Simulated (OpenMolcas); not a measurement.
# A OpenMolcas job on GeCl2 (germanium dichloride)

Wanted: the excited states of GeCl2 (germanium dichloride).

The results are computed with OpenMolcas 26.06.

## Step 1: The molecule

The species is GeCl2 (3 atoms), meant as a singlet with charge 0. SMILES: `[Cl][Ge][Cl]`. The shape comes from GFN2-xTB, which is rough for such elements, and wasn't checked as a minimum.

Bond lengths: Cl1–Ge2 2.160 Å, Ge2–Cl3 2.161 Å. Angles: Cl1–Ge2–Cl3 99.5°.

## Step 2: The job

The input, step5.input:

```
* Cl2Ge CASPT2

&GATEWAY
 Coord
 3
 bohr
 Cl    -0.05111709    -3.13806031     0.78982993
 Ge    -0.80201866     0.11181509    -1.56200982
 Cl     0.85311686     3.02624521     0.77217989
 Basis=ANO-R2
 Group=NoSym
 RICD

&SEWARD

&RASSCF
 FileOrb=$CurrDir/step2.RasOrb
 Spin=1
 Nactel=4 0 0
 Inactive=31
 Ras2=3
 CIRoot=3 3 1
 OrbListing=Nothing

&CASPT2
 Multistate=all
```

Started as:

```sh
$ export MOLCAS_MEM=2
$ pymolcas step5.input > step5.log
```

What it wrote:

```text
--- Start Module: gateway ---

                                              &GATEWAY

                       available to each process: 2.0 MB of memory, 1 thread

---------------------------------------------------------------------------------------------
  Nr.	 Label		Type		Offset		Length	   Atime	  Address
---------------------------------------------------------------------------------------------
  1	FILETABL    	CHAR	-86417446761224	       26929           5	[0xaaaacc2ce060]
  2	DBSC        	CHAR	    -238785368	     1456001          58	[0xf9435f28c010]
---------------------------------------------------------------------------------------------
Maximal available memory for Molcas = 517070
 ?mma_allo_?D: error: out-of-memory
 label: Shells
  available (kB):          517
  required  (kB):          792

--- Stop Module: gateway /rc=-6 ---

.########################.
.# Non-zero return code #.
.########################.

    Timing: Wall=0.04 User=0.02 System=0.02
```

Run time: 0.26 s. Hardware: 1 thread of Arm Neoverse V1, shared host.

## Step 3: Reading the log

The program stopped with an error.

The telling line is `?mma_allo_?D: error: out-of-memory`. What is wrong: too little memory is allowed.
